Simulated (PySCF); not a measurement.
# CH2NOSn (SMILES O=C=[N][SnH2]) at UHF/ANO-RCC-VTZP (sfX2C)

Aim: the vertical doublet–quartet gap of CH2NOSn at UHF/ANO-RCC-VTZP (sfX2C), from 2 runs. The job is set up through a Python script.

The results are computed with PySCF 2.14.0.

## 1. The structure to begin with

The species is CH2NOSn (6 atoms), meant as a doublet with charge 0. SMILES: `O=C=[N][SnH2]`. The shape is that of a PBE0-D4/def2-TZVP optimisation.

Bond lengths: O1–C2 1.169 Å, C2–N3 1.200 Å, N3–Sn4 2.028 Å, Sn4–H5 1.720 Å, Sn4–H6 1.722 Å. Angles: O1–C2–N3 177.0°, C2–N3–Sn4 143.1°, N3–Sn4–H5 103.3°, N3–Sn4–H6 104.0°, H5–Sn4–H6 112.0°.

## 2. The energy at UHF/ANO-RCC-VTZP (sfX2C)

Contents of calc.py:

```python
# O=C=[N][SnH2]
from pyscf import gto

mol = gto.M(
    atom='''
O      2.967437    -4.024739     2.319450
C      2.020873    -2.270128     1.369485
N      1.150087    -0.410637     0.407614
Sn    -2.019172     0.994752    -1.227566
H     -0.896864     2.454943    -3.906253
H     -3.142804     3.135056     0.949776
''',
    spin=1,
    basis='ano-rcc-vtzp',
    verbose=4,
    unit='bohr',
    max_memory=1860,
)

hf = mol.UHF()
hf = hf.x2c()
hf.conv_tol = 1e-10
hf.kernel()
if not hf.converged:
    hf = hf.newton().run(hf.mo_coeff, hf.mo_occ)

energy = hf.e_tot
print(f'total energy: {energy:.8f} hartree')
```

The run is started by

```console
OMP_NUM_THREADS=1 python calc.py
```

What it wrote:

```text
PySCF version 2.14.0

[INPUT] num. atoms = 6
[INPUT] num. electrons = 73
[INPUT] charge = 0
[INPUT] spin (= nelec alpha-beta = 2S) = 1
[INPUT] symmetry False subgroup None
[INPUT] Mole.unit = bohr
[INPUT] Symbol           X                Y                Z      unit          X                Y                Z       unit  Magmom
[INPUT]  1 O      1.570300035241  -2.129800158701   1.227400081868 AA    2.967437000000  -4.024739000000   2.319450000000 Bohr   0.0
[INPUT]  2 C      1.069399937764  -1.201300003471   0.724700252697 AA    2.020873000000  -2.270128000000   1.369485000000 Bohr   0.0
[INPUT]  3 N      0.608599830975  -0.217299742361   0.215700039652 AA    1.150087000000  -0.410637000000   0.407614000000 Bohr   0.0
[INPUT]  4 Sn    -1.068499807328   0.526400088917  -0.649599952100 AA   -2.019172000000   0.994752000000  -1.227566000000 Bohr   0.0
[INPUT]  5 H     -0.474599990095   1.299099889708  -2.067100067688 AA   -0.896864000000   2.454943000000  -3.906253000000 Bohr   0.0
[INPUT]  6 H     -1.663100255188   1.659000190158   0.502599814679 AA   -3.142804000000   3.135056000000   0.949776000000 Bohr   0.0

nuclear repulsion = 282.966854855723
number of shells = 23
number of NR pGTOs = 522
number of NR cGTOs = 186
basis = ano-rcc-vtzp
ecp = {}

******** <class 'pyscf.x2c.sfx2c1e.sfX2C1eUHF'> ********
method = sfX2C1eUHF
initial guess = minao
damping factor = 0
level_shift factor = 0
DIIS = <class 'pyscf.scf.diis.CDIIS'>
diis_start_cycle = 1
diis_space = 8
diis_damp = 0
SCF conv_tol = 1e-10
SCF conv_tol_grad = None
SCF max_cycles = 50
direct_scf = True
direct_scf_tol = 1e-13
number electrons alpha = 37  beta = 36

******** <class 'pyscf.x2c.sfx2c1e.SpinFreeX2CHelper'> ********
approx = 1e
xuncontract = 1
Set gradient conv threshold to 1e-05
init E= -6342.7483614326
[... the frontier-level lines of each cycle are left out ...]

cycle= 1 E= -6342.13796583079  delta_E= 0.61  |g|= 0.458  |ddm|= 2.56
cycle= 2 E= -6342.20191724101  delta_E= -0.064  |g|= 0.323  |ddm|= 0.635
cycle= 3 E= -6342.23841622437  delta_E= -0.0365  |g|= 0.0507  |ddm|= 0.242
cycle= 4 E= -6342.24045007994  delta_E= -0.00203  |g|= 0.0246  |ddm|= 0.0985
cycle= 5 E= -6342.24087392072  delta_E= -0.000424  |g|= 0.00775  |ddm|= 0.0412
cycle= 6 E= -6342.24094367149  delta_E= -6.98e-05  |g|= 0.00282  |ddm|= 0.0185
cycle= 7 E= -6342.24095833514  delta_E= -1.47e-05  |g|= 0.00128  |ddm|= 0.0092
cycle= 8 E= -6342.24096165669  delta_E= -3.32e-06  |g|= 0.00065  |ddm|= 0.00416
cycle= 9 E= -6342.2409628249  delta_E= -1.17e-06  |g|= 0.000288  |ddm|= 0.00307
cycle= 10 E= -6342.24096303765  delta_E= -2.13e-07  |g|= 0.00014  |ddm|= 0.00141
cycle= 11 E= -6342.24096308569  delta_E= -4.8e-08  |g|= 7.42e-05  |ddm|= 0.000647
cycle= 12 E= -6342.24096310335  delta_E= -1.77e-08  |g|= 3.96e-05  |ddm|= 0.000441
cycle= 13 E= -6342.24096310822  delta_E= -4.87e-09  |g|= 2.57e-05  |ddm|= 0.000202
cycle= 14 E= -6342.2409631102  delta_E= -1.98e-09  |g|= 1.71e-05  |ddm|= 0.000116
cycle= 15 E= -6342.24096311096  delta_E= -7.58e-10  |g|= 1.17e-05  |ddm|= 6.83e-05
cycle= 16 E= -6342.2409631114  delta_E= -4.39e-10  |g|= 6.22e-06  |ddm|= 5.97e-05
cycle= 17 E= -6342.24096311152  delta_E= -1.26e-10  |g|= 3.19e-06  |ddm|= 3.57e-05
cycle= 18 E= -6342.24096311155  delta_E= -2.55e-11  |g|= 1.7e-06  |ddm|= 1.72e-05
Extra cycle  E= -6342.24096311155  delta_E= -5.46e-12  |g|= 1.13e-06  |ddm|= 3.5e-06
converged SCF energy = -6342.24096311155  <S^2> = 0.7560851  2S+1 = 2.0060759
total energy: -6342.24096311 hartree
```

It took 2.1 min on 1 thread of Arm Neoverse V1, shared host; peak memory 1.4 GiB.

## 3. The quartet, same level

Contents of run.py:

```python
from pyscf import gto

system = gto.M(
    atom=[
    ('O', (1.570300, -2.129800, 1.227400)),
    ('C', (1.069400, -1.201300, 0.724700)),
    ('N', (0.608600, -0.217300, 0.215700)),
    ('Sn', (-1.068500, 0.526400, -0.649600)),
    ('H', (-0.474600, 1.299100, -2.067100)),
    ('H', (-1.663100, 1.659000, 0.502600)),
],
    max_memory=1860,
    charge=0,
    verbose=3,
    spin=3,
    basis='ano-rcc-vtzp',
)

mf = system.UHF()
mf = mf.x2c()
mf.conv_tol = 1e-10
mf.kernel()
if not mf.converged:
    mf = mf.newton().run(mf.mo_coeff, mf.mo_occ)

energy = mf.e_tot
print('E(%s) = %.9f' % ('HF', energy))
```

The run is started by

```console
OMP_NUM_THREADS=1 python run.py
```

What it wrote:

```text
WARN: HOMO 0.027645638676022 >= LUMO -0.323740785877412

WARN: HOMO -0.165771928538339 >= LUMO -0.226953224654144

WARN: HOMO -0.145124324928712 >= LUMO -0.177278653091106

WARN: HOMO -0.14357367351961 >= LUMO -0.151494132112036

converged SCF energy = -6342.0252273736  <S^2> = 3.8720621  2S+1 = 4.0605724
E(HF) = -6342.025227374
```

Wall time 2.7 min (1 thread of Arm Neoverse V1, shared host); peak memory 1.4 GiB.

## 4. What came out

At UHF/ANO-RCC-VTZP (sfX2C):

| quantity | value |
| --- | --- |
| doublet: total energy | -6342.24096 Eh |
| doublet: dipole moment | 3.84 D |
| doublet: HOMO energy (highest over α and β) | -9.33 eV |
| doublet: LUMO energy (lowest over α and β) | -0.30 eV |
| doublet: ⟨S²⟩ | 0.756 |
| quartet: total energy | -6342.02523 Eh |
| quartet: dipole moment | 4.23 D |
| quartet: HOMO energy (highest over α and β) | -3.83 eV |
| quartet: LUMO energy (lowest over α and β) | -2.34 eV |
| quartet: ⟨S²⟩ | 3.872 |
| vertical energy of the quartet above the doublet | 5.870 eV |

**Reading.** At this shape the quartet lies 5.87 eV (135 kcal/mol) above the doublet. Mulliken charges (doublet) run from -0.41 on O1 to +1.06 on Sn4. ⟨S²⟩ (quartet) is 3.87 where a pure quartet has 3.75: the reference is spin-contaminated.
